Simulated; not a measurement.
# 12 Cl2 in a periodic box: molecular dynamics, part 2 of 3

Purpose: to see how the packed molecules move, order and perhaps react. The start is relaxed first. Runs: 80 steps of 2 fs under a Langevin thermostat at 300 K; 120 steps of 2 fs under a Langevin thermostat at 300 K. The molecules were packed at random to 1.57 g/cm³.

DFT r2SCAN+D3(BJ), plane waves, PAW, scalar-relativistic, no spin polarisation. Earlier steps stand in the parts before.

## 4. Run 1

80 steps of 2 fs under a Langevin thermostat at 300 K, from the relaxed start.

input.yaml reads:

```yaml
accuracy: low
crystal:
  lattice:
    - [9.654894, 0.0, 0.0]
    - [0.0, 9.654894, 0.0]
    - [0.0, 0.0, 9.654894]
  atoms:
    - { symbol: Cl, position: [0.18262588, 0.53811702, 0.65647837] }
    - { symbol: Cl, position: [0.15357484, 0.33323644, 0.64033795] }
    - { symbol: Cl, position: [0.37448207, 0.3403814, 1.15514924] }
    - { symbol: Cl, position: [0.34441214, 0.32335149, 0.95137148] }
    - { symbol: Cl, position: [0.26757404, 0.81357079, 0.81492605] }
    - { symbol: Cl, position: [0.1921787, 1.00761839, 0.83143935] }
    - { symbol: Cl, position: [0.9209487, 0.73788221, 0.96105375] }
    - { symbol: Cl, position: [0.89752497, 0.77820198, 0.75881998] }
    - { symbol: Cl, position: [0.53702673, 0.35851049, 0.5477649] }
    - { symbol: Cl, position: [0.5785077, 0.56183441, 0.55452345] }
    - { symbol: Cl, position: [0.90288314, 0.6692392, 0.30037436] }
    - { symbol: Cl, position: [0.9348362, 0.46564084, 0.33775929] }
    - { symbol: Cl, position: [0.25930685, 0.94579233, 0.31822693] }
    - { symbol: Cl, position: [0.2604119, 0.76392282, 0.41583738] }
    - { symbol: Cl, position: [0.95010772, 0.14508828, 0.32927867] }
    - { symbol: Cl, position: [0.9530221, 0.07100413, 0.52298403] }
    - { symbol: Cl, position: [0.61012015, 0.88624728, 0.53814548] }
    - { symbol: Cl, position: [0.6311939, 0.89903812, 0.33206876] }
    - { symbol: Cl, position: [0.95432938, 0.42645876, 0.97305614] }
    - { symbol: Cl, position: [0.97857238, 0.22125303, 1.00336707] }
    - { symbol: Cl, position: [0.61309922, 0.05786751, 0.81599881] }
    - { symbol: Cl, position: [0.62368549, 0.07708011, 1.02309583] }
    - { symbol: Cl, position: [0.53817633, 0.6878965, 1.07929055] }
    - { symbol: Cl, position: [0.55839447, 0.62452998, 0.88278808] }
basis:
  ecutwfc: 500.0
kpoints:
  mp_grid: { grid: [1, 1, 1] }
hamiltonian:
  xc: r2scan
  dispersion: d3bj
scf:
  occupations: { method: fermi_dirac, width: 0.05 }
  lower_state_search: "off"
md:
  timestep: 2
  n_steps: 80
  ensemble: nvt_langevin
  temperature: 300.0
  initial_velocities: maxwell_boltzmann
  seed: 222765
  friction: 0.02
```

Launch:

```bash
$ dft run input.yaml --threads 2 --pin off --max-ram 5120MiB --backend cpu --events-out ev --progress --plain --runs-dir out
```

Output, shortened:

```text
Warning: md: disabling space-group detection — thermal motion breaks the input geometry's symmetry, so no spatial operation reduces the k-mesh or symmetrises the density; time reversal is kept, so that k and −k are solved as one point where they differ and the mesh holds both, and exact [...]
Warning: the engine holds no damping parameters fitted to this dispersion correction and functional, so the run takes those fitted to r2scan beside the three-body term, which d3bj leaves out (hamiltonian.dispersion, under Limitations)
settings of this run that can trade accuracy for cost: accuracy: low. Do not mix this run's numbers with those of runs without the same settings; the input reference describes each key
[...]
Warning: RAYON_NUM_THREADS=2 ignored (pool sized by the plan → 2); use --threads N
[...]
Bands: 108, of which v1, the nominal top of the filled ones, is band 84 counted from 1 (83 counted from 0)
Symmetry: 1 space group operations
k-points: 1
[...]
SCF iter   1: F=-26007.268444 eV  HF=-26007.264771 eV  |F-HF|=3.67e-3  |Δ(HF+E_count)|=         —  Δρ=4.89e-3  dr2=1.85e-1  dr2_τ=4.44e-1  ethr=1.77e-3  ⟨swp⟩=7.0  Hψ=496  notcnv=0  defer=3
[...]
md step     0: t =     0.00 fs  T =   287.5 K  F+E_penalty+E_count = -26007.33091520 eV  E_kin = 0.891894 eV  (9 SCF iters)
[...]
md step     1: t =     2.00 fs  T =   271.1 K  F+E_penalty+E_count = -26007.33302783 eV  E_kin = 0.841042 eV  (7 SCF iters)
[...]
md step     2: t =     4.00 fs  T =   287.7 K  F+E_penalty+E_count = -26007.32450844 eV  E_kin = 0.892664 eV  (7 SCF iters)
[... from here on, the SCF cycles and remarks between the steps are left out ...]
```

## 5. The log goes on: dynamics from the start

The log, continued, shortened:

```text
md step     3: t =     6.00 fs  T =   269.3 K  F+E_penalty+E_count = -26007.30956203 eV  E_kin = 0.835465 eV  (7 SCF iters)
[...]
md step    20: t =    40.00 fs  T =   327.6 K  F+E_penalty+E_count = -26007.20602094 eV  E_kin = 1.016448 eV  (7 SCF iters)
[...]
md step    37: t =    74.00 fs  T =   238.6 K  F+E_penalty+E_count = -26007.02068207 eV  E_kin = 0.740133 eV  (6 SCF iters)
[...]
  atom   6  Cl     0.28041384    -0.19121424    -0.05238838
  atom   7  Cl     0.06291354    -0.08171199     0.47989658
  atom   8  Cl    -0.01765655    -0.03179856    -0.47585975
[...]
--- MD trajectory: 80 steps, t = 0.0 → 160.0 fs ---
  final state: T = 296.5 K   F+E_penalty+E_count = -26006.99324304 eV   E_kin = 0.919935 eV
settings of this run that can trade accuracy for cost: accuracy: low. Do not mix this run's numbers with those of runs without the same settings; the input reference describes each key
```

Wall time 21 min (2 threads of Arm Neoverse V1, shared host); peak memory 1.3 GiB.

## 6. Frames and traces

The trajectory, every 6 steps (energies from step 0); msd is the mean square displacement from the start, the centre of mass held:

| time (fs) | T (K) | potential energy change (meV/atom) | msd Cl (Å²) |
| --- | --- | --- | --- |
| 0.0 | 288 | 0.0 | 0.000 |
| 12.0 | 274 | 3.4 | 0.003 |
| 24.0 | 283 | 5.2 | 0.009 |
| 36.0 | 344 | 4.4 | 0.018 |
| 48.0 | 229 | 7.7 | 0.029 |
| 60.0 | 268 | 8.4 | 0.038 |
| 72.0 | 270 | 12.6 | 0.049 |
| 84.0 | 265 | 11.2 | 0.059 |
| 96.0 | 215 | 14.2 | 0.065 |
| 108.0 | 182 | 18.3 | 0.074 |
| 120.0 | 303 | 9.9 | 0.080 |
| 132.0 | 309 | 15.5 | 0.090 |
| 144.0 | 277 | 16.0 | 0.098 |
| 156.0 | 307 | 12.1 | 0.107 |
| 160.0 | 297 | 14.1 | 0.110 |

time (fs), T (K) and a bar:
```
      0.0        288 #####################
      6.0        269 #################
     14.0        263 ################
     20.0        260 ###############
     28.0        323 ############################
     34.0        329 #############################
     42.0        297 #######################
     48.0        229 ########
     56.0        201 ##
     62.0        288 #####################
     70.0        306 #########################
     76.0        261 ###############
     84.0        265 ################
     90.0        229 ########
     98.0        221 #######
    104.0        189 
    112.0        223 #######
    118.0        287 #####################
    126.0        313 ##########################
    132.0        309 #########################
    140.0        264 ################
    146.0        285 ####################
    154.0        331 ##############################
    160.0        297 #######################
```

Pair distribution over the second half of the run:

| r (Å) | g Cl–Cl |
| --- | --- |
| 0.68 | 0.00 |
| 0.84 | 0.00 |
| 1.00 | 0.00 |
| 1.16 | 0.00 |
| 1.32 | 0.00 |
| 1.48 | 0.00 |
| 1.64 | 0.00 |
| 1.80 | 0.01 |
| 1.96 | 3.47 |
| 2.12 | 1.36 |
| 2.28 | 0.00 |
| 2.44 | 0.00 |
| 2.60 | 0.00 |
| 2.76 | 0.00 |
| 2.92 | 0.10 |
| 3.08 | 0.74 |
| 3.24 | 0.65 |
| 3.40 | 1.00 |
| 3.56 | 1.15 |
| 3.72 | 1.33 |
| 3.88 | 1.88 |
| 4.04 | 1.53 |
| 4.20 | 1.49 |
| 4.36 | 1.32 |
| 4.52 | 1.12 |
| 4.68 | 1.12 |

First peaks of g(r) (not always the tallest), and, where a minimum follows, the mean number of second-named atoms round a first-named one up to the next minimum:

| pair | peak (Å) | height | minimum (Å) | neighbours |
| --- | --- | --- | --- | --- |
| Cl–Cl | 2.04 | 3.5 | 2.28 | 1.0 |

## 7. Frames from the trajectory

Positions (Å) and forces (eV/Å):

```xyz
24
Lattice="9.655 0.000 0.000 0.000 9.655 0.000 0.000 0.000 9.655" Properties=species:S:1:pos:R:3:forces:R:3 pbc="T T T" time_fs=40.0 T=328 dE=0.1249
Cl    1.720    5.139    6.317    0.122    0.402    0.097
Cl    1.377    3.198    6.110   -0.037   -0.313   -0.011
Cl    3.537    3.151   11.229    0.041    0.008    0.512
Cl    3.233    3.035    9.287   -0.061    0.006   -0.481
Cl    2.722    7.886    7.860   -0.015    0.149    0.071
Cl    1.946    9.726    8.071   -0.024   -0.129   -0.081
Cl    8.926    7.069    9.110   -0.019    0.061    0.048
Cl    8.539    7.535    7.206    0.051   -0.073    0.015
Cl    5.196    3.606    5.304    0.003    0.019    0.032
Cl    5.520    5.596    5.389   -0.058   -0.233   -0.048
Cl    8.712    6.385    3.009    0.129   -0.372    0.108
Cl    9.153    4.438    3.409   -0.194    0.577   -0.195
Cl    2.523    9.206    3.009   -0.028    0.165   -0.131
Cl    2.562    7.511    4.044   -0.024   -0.190    0.071
Cl    9.211    1.475    3.112    0.030   -0.184    0.158
Cl    9.313    0.758    4.994   -0.063   -0.062   -0.087
Cl    5.884    8.423    5.231    0.034    0.239    0.455
Cl    5.994    8.700    3.277    0.086   -0.056   -0.492
Cl    9.190    4.065    9.496   -0.026    0.002   -0.130
Cl    9.361    2.078    9.724    0.015    0.023    0.051
Cl    5.965    0.583    7.825    0.013   -0.035    0.252
Cl    6.038    0.641    9.829   -0.078    0.040   -0.170
Cl    5.441    6.502   10.534   -0.108   -0.092   -0.300
Cl    5.257    6.030    8.579    0.214    0.048    0.255
24
Lattice="9.655 0.000 0.000 0.000 9.655 0.000 0.000 0.000 9.655" Properties=species:S:1:pos:R:3:forces:R:3 pbc="T T T" time_fs=80.0 T=260 dE=0.2865
Cl    1.764    5.237    6.328   -0.159   -1.330   -0.095
Cl    1.393    3.177    6.051    0.240    1.402    0.194
Cl    3.330    3.082   11.343   -0.100   -0.090   -0.791
Cl    3.184    3.001    9.309    0.089    0.119    0.825
Cl    2.861    7.946    7.848    0.008   -0.082    0.088
Cl    1.863    9.648    8.139   -0.139    0.170   -0.103
Cl    8.921    7.060    9.020    0.105   -0.105    0.690
Cl    8.576    7.577    7.157   -0.087    0.056   -0.587
Cl    5.296    3.555    5.362    0.005    0.737   -0.022
Cl    5.445    5.604    5.312    0.011   -0.776    0.084
Cl    8.667    6.325    3.155   -0.094    0.484   -0.106
Cl    9.233    4.444    3.406    0.022   -0.302    0.046
Cl    2.550    9.376    2.994    0.084   -0.732    0.368
Cl    2.602    7.618    4.040   -0.059    0.679   -0.430
Cl    9.225    1.339    3.106    0.053   -0.190    0.503
Cl    9.492    0.719    5.029   -0.121    0.074   -0.446
Cl    6.065    8.537    5.260   -0.079    0.135   -0.275
Cl    5.958    8.682    3.249    0.142   -0.089    0.174
Cl    9.137    3.967    9.517   -0.015    0.016   -0.195
Cl    9.350    1.980    9.645   -0.013   -0.020    0.105
Cl    5.997    0.615    7.864    0.003   -0.014   -0.322
Cl    5.961    0.633    9.840   -0.063   -0.002    0.411
Cl    5.444    6.258   10.605   -0.057    0.051    0.044
Cl    5.247    6.142    8.623    0.225   -0.192   -0.159
24
Lattice="9.655 0.000 0.000 0.000 9.655 0.000 0.000 0.000 9.655" Properties=species:S:1:pos:R:3:forces:R:3 pbc="T T T" time_fs=120.0 T=303 dE=0.2387
Cl    1.808    5.213    6.288    0.195    1.005    0.186
Cl    1.567    3.296    6.005   -0.144   -0.924   -0.114
Cl    3.194    3.101   11.379   -0.015   -0.049    0.515
Cl    3.124    2.947    9.417    0.043    0.105   -0.501
Cl    2.906    7.920    7.923   -0.099    0.130    0.123
Cl    1.787    9.574    8.146   -0.003    0.062   -0.124
Cl    8.886    7.070    9.047   -0.107    0.187   -0.414
Cl    8.541    7.635    7.131    0.130   -0.318    0.524
Cl    5.263    3.546    5.378    0.043    0.594   -0.070
Cl    5.440    5.571    5.219   -0.016   -0.630    0.167
Cl    8.618    6.320    3.224    0.199   -0.411   -0.123
Cl    9.265    4.394    3.203   -0.236    0.491    0.160
Cl    2.624    9.441    3.062    0.087    0.036   -0.089
Cl    2.491    7.653    3.937    0.004   -0.059    0.060
Cl    9.236    1.217    3.162   -0.139    0.186   -0.415
Cl    9.549    0.791    5.069   -0.008   -0.246    0.428
Cl    6.105    8.583    5.227   -0.079    0.013    0.043
Cl    5.974    8.581    3.232    0.127    0.018   -0.185
Cl    9.152    3.986    9.406    0.039   -0.314   -0.209
Cl    9.433    1.989    9.562   -0.157    0.257    0.063
Cl    6.035    0.543    7.755   -0.074    0.135    0.250
Cl    5.873    0.708    9.751    0.040   -0.118   -0.130
Cl    5.378    6.134   10.620   -0.058    0.059   -0.225
Cl    5.237    6.126    8.617    0.227   -0.209    0.080
24
Lattice="9.655 0.000 0.000 0.000 9.655 0.000 0.000 0.000 9.655" Properties=species:S:1:pos:R:3:forces:R:3 pbc="T T T" time_fs=160.0 T=297 dE=0.3377
Cl    1.933    5.280    6.205    0.064    0.508    0.092
Cl    1.765    3.336    5.917   -0.140   -0.516   -0.051
Cl    3.122    3.052   11.444   -0.020   -0.072    0.980
Cl    3.160    3.041    9.496   -0.042    0.149   -0.972
Cl    2.935    7.958    8.077   -0.245    0.295    0.059
Cl    1.694    9.560    8.150    0.280   -0.191   -0.052
Cl    8.769    7.149    9.119    0.063   -0.082    0.480
Cl    8.520    7.579    7.211   -0.018   -0.032   -0.476
Cl    5.311    3.643    5.282   -0.010   -0.620    0.010
Cl    5.411    5.605    5.106    0.087    0.465    0.105
Cl    8.586    6.348    3.259    0.110   -0.195   -0.195
Cl    9.184    4.438    3.024   -0.084    0.228    0.365
Cl    2.687    9.481    3.052   -0.107   -0.590    0.206
Cl    2.325    7.637    3.850    0.200    0.628   -0.208
Cl    9.242    1.258    3.209   -0.092   -0.012    0.029
Cl    9.482    0.704    5.123   -0.004    0.009   -0.082
Cl    6.093    8.563    5.123   -0.057    0.045    0.428
Cl    5.990    8.491    3.149    0.091    0.109   -0.512
Cl    9.018    3.996    9.356   -0.053    0.374   -0.295
Cl    9.416    2.071    9.604   -0.026   -0.438    0.124
Cl    6.002    0.500    7.652   -0.195    0.366    1.269
Cl    5.769    0.824    9.699    0.239   -0.385   -1.181
Cl    5.586    6.130   10.576   -0.157   -0.042   -0.550
Cl    5.337    6.011    8.566    0.118   -0.003    0.426
```

Reading of run 1. Against a set 300 K the second half averages 260 K with a spread of 39 K (in equilibrium 24 atoms would scatter by about 50 K, over a far longer run). Over the second half Cl atoms stand 0.3 Å (root mean square) from where they began, and the farthest move is 0.7 Å.

(Continued in part 3 of 3.)
